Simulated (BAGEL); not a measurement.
**SeO (Selenium monoxide): FCI/STO-3G (density fitting with qzvpp-jkfit)**

What is the vertical electron affinity of SeO (Selenium monoxide) at FCI/STO-3G (density fitting with qzvpp-jkfit)? 

The calculation is run with BAGEL 1.2.2.

5 further runs of the same task are left out: 5 set aside as unsound or not needed.

## Step 1: The molecule

SeO: 2 atoms, total charge 0, spin state triplet. As SMILES, `O=[Se]`. Geometry: a GFN2-xTB relaxation, a rough one for these elements and not checked as a minimum.

Bond lengths: O1–Se2 1.604 Å.

## Step 2: A single-point energy at FCI/STO-3G (density fitting with qzvpp-jkfit)

File fci.json:

```json
{ "bagel" : [

{
  "title" : "molecule",
  "basis" : "sto-3g",
  "df_basis" : "qzvpp-jkfit",
  "angstrom" : true,
  "geometry" : [
    { "atom" : "O", "xyz" : [       0.000000,       0.000000,       0.000000 ] },
    { "atom" : "Se", "xyz" : [       0.000000,       0.000000,       1.604210 ] }
  ]
},

{ "title" : "hf" },

{ "title" : "fci", "nstate" : 1, "ncore" : 10, "nspin" : 2 }

]}
```

Launch:

```console
$ BAGEL_NUM_THREADS=1 BAGEL fci.json > fci.out
```

The log of the run:

```text
* using 1 threads per process

  ===============================================================
  ===============================================================

  *** Geometry ***

  { "atom" : "O", "xyz" : [      0.000000,      0.000000,      0.000000 ] },
  { "atom" : "Se", "xyz" : [      0.000000,      0.000000,      3.031518 ] },

  Number of auxiliary basis functions:      343

  Since a DF basis is specified, we compute 2- and 3-index integrals:
    o Being stored without compression. Storage requirement is 0.001 GB

  Number of basis functions:       23
  Number of electrons      :       42

    * METHOD: MOLECULE                             0.06

  *** RHF ***

  === Nuclear Repulsion ===
    89.7240394351

      * DIIS with orbital gradients will be used.

  === RHF iteration (sto-3g) ===
      0      -2447.22026041          0.01529825           0.01
      1      -2447.23857258          0.01342705           0.01
      2      -2447.26236284          0.00159509           0.01
      3      -2447.26344733          0.00072934           0.01
      4      -2447.26386619          0.00017100           0.01
      5      -2447.26389148          0.00000362           0.01
      6      -2447.26389148          0.00000024           0.01
      7      -2447.26389148          0.00000003           0.01
      8      -2447.26389148          0.00000000           0.01
    * SCF iteration converged.

    * Permanent dipole moment:
           (    0.000000,     0.000000,    -0.166245) a.u.

    * METHOD: HF                                   0.13

  ---------------------------
        FCI calculation
  ---------------------------

  Performs exactly the same way as Knowles & Handy 1984 CPL

  o alpha-beta strings
      length:           299
  o size of the space
      determinant space:  3718
      spin-adapted space: 3003

  o single displacement lists (alpha)
      length:           312
  o single displacement lists (beta)
      length:         11440

     guess   0:   closed 1111111111...        open ..........11.

  === FCI iteration ===

      0  0     -2447.29437985     6.07e-03      0.01
      1  0     -2447.40423603     2.49e-03      0.01
      2  0     -2447.41932488     9.68e-04      0.01
      3  0     -2447.42230713     4.07e-04      0.01
      4  0     -2447.42290587     2.01e-04      0.01
      5  0     -2447.42302117     7.52e-05      0.01
      6  0     -2447.42303895     2.65e-05      0.01
      7  0     -2447.42304086     8.90e-06      0.01
      8  0     -2447.42304104     2.95e-06      0.01
      9  0     -2447.42304106     1.10e-06      0.01
     10  0     -2447.42304106     2.94e-07      0.01
     11  0     -2447.42304106     8.07e-08      0.01
     12  0     -2447.42304106     1.93e-08      0.01
     13  0     -2447.42304106     3.93e-09      0.01
     14  0     -2447.42304106     1.10e-09      0.01
     15  0     -2447.42304106     2.54e-10      0.01
     16  0 *   -2447.42304106     5.61e-11      0.01

     * ci vector, state   0, <S^2> = 2.0000
       2222222222aa.    -0.8979562912
       2222222a222a.     0.3400319583
       2222222a2a22.    -0.1663755616
       2222222ab22aa     0.0836112519
       22222222baa2a     0.0794551609
       222222222aa2.     0.0764278697
       22222222.2aa2     0.0672219233
       22222222aaa2b     0.0665251503
       2222222aa22ab    -0.0657668282

    * METHOD: FCI                                  0.11

  ===============================================================
```

It took 0.46 s on 1 thread of Arm Neoverse V2, shared host.

## Step 3: The doublet anion, same level

File calc.json:

```json
{ "bagel": [

{
  "title": "molecule",
  "basis": "sto-3g",
  "df_basis": "qzvpp-jkfit",
  "angstrom": true,
  "geometry": [
    { "atom": "O", "xyz": [       0.000000,       0.000000,       0.000000 ] },
    { "atom": "Se", "xyz": [       0.000000,       0.000000,       1.604210 ] }
  ]
},

{ "title": "hf" },

{ "title": "fci", "nstate": 1, "charge": -1, "ncore": 10, "nspin": 1 }

]}
```

Launch:

```console
$ BAGEL_NUM_THREADS=1 BAGEL calc.json > calc.out
```

The log of the run:

```text
* using 1 threads per process

  ===============================================================
  ===============================================================

  *** Geometry ***

  { "atom" : "O", "xyz" : [      0.000000,      0.000000,      0.000000 ] },
  { "atom" : "Se", "xyz" : [      0.000000,      0.000000,      3.031518 ] },

  Number of auxiliary basis functions:      343

  Since a DF basis is specified, we compute 2- and 3-index integrals:
    o Being stored without compression. Storage requirement is 0.001 GB

  Number of basis functions:       23
  Number of electrons      :       42

    * METHOD: MOLECULE                             0.06

  *** RHF ***

  === Nuclear Repulsion ===
    89.7240394351

      * DIIS with orbital gradients will be used.

  === RHF iteration (sto-3g) ===
      0      -2447.22026041          0.01529825           0.01
      1      -2447.23857258          0.01342705           0.01
      2      -2447.26236284          0.00159509           0.01
      3      -2447.26344733          0.00072934           0.01
      4      -2447.26386619          0.00017100           0.01
      5      -2447.26389148          0.00000362           0.01
      6      -2447.26389148          0.00000024           0.01
      7      -2447.26389148          0.00000003           0.01
      8      -2447.26389148          0.00000000           0.01
    * SCF iteration converged.

    * Permanent dipole moment:
           (    0.000000,     0.000000,    -0.166245) a.u.

    * METHOD: HF                                   0.14

  ---------------------------
        FCI calculation
  ---------------------------

  Performs exactly the same way as Knowles & Handy 1984 CPL

  o alpha-beta strings
      length:            91
  o size of the space
      determinant space:  1014
      spin-adapted space: 728

  o single displacement lists (alpha)
      length:           312
  o single displacement lists (beta)
      length:          2574

     guess   0:   closed 11111111111..        open ...........1.

  === FCI iteration ===

      0  0     -2447.13520459     9.77e-03      0.00
      1  0     -2447.21248842     3.40e-03      0.00
      2  0     -2447.21930170     9.14e-04      0.00
      3  0     -2447.21980702     2.32e-04      0.00
      4  0     -2447.21985489     6.96e-05      0.00
      5  0     -2447.21985878     2.24e-05      0.00
      6  0     -2447.21985926     7.50e-06      0.00
      7  0     -2447.21985930     1.89e-06      0.00
      8  0     -2447.21985930     2.96e-07      0.00
      9  0     -2447.21985930     6.61e-08      0.00
     10  0     -2447.21985930     2.35e-08      0.00
     11  0     -2447.21985930     5.24e-09      0.00
     12  0     -2447.21985930     1.12e-09      0.00
     13  0     -2447.21985930     2.13e-10      0.00
     14  0 *   -2447.21985930     3.10e-11      0.00

     * ci vector, state   0, <S^2> = 0.7500
       22222222222a.     0.9469380144
       222222222a22.     0.2600587437
       22222222ba22a     0.0877133865
       22222222.22a2     0.0752770119
       22222222aa22b    -0.0698034405
       22222222a22ab     0.0610386568

    * METHOD: FCI                                  0.03

  ===============================================================
```

It took 0.38 s on 1 thread of Arm Neoverse V2, shared host.

## Step 4: Results

At FCI/STO-3G (density fitting with qzvpp-jkfit), 10 core orbitals frozen:

```
                                         quantity           value
                        triplet SeO: total energy  -2447.42304 Eh
                      doublet anion: total energy  -2447.21986 Eh
vertical electron affinity (to the doublet anion)       -5.529 eV
```

**Reading.** The anion lies 5.53 eV (127 kcal/mol) above the neutral: the electron isn't bound at this level, and such a value depends on the basis. Without diffuse functions anions come out too high. In a minimal basis such a difference can be off by several eV, whatever the method.
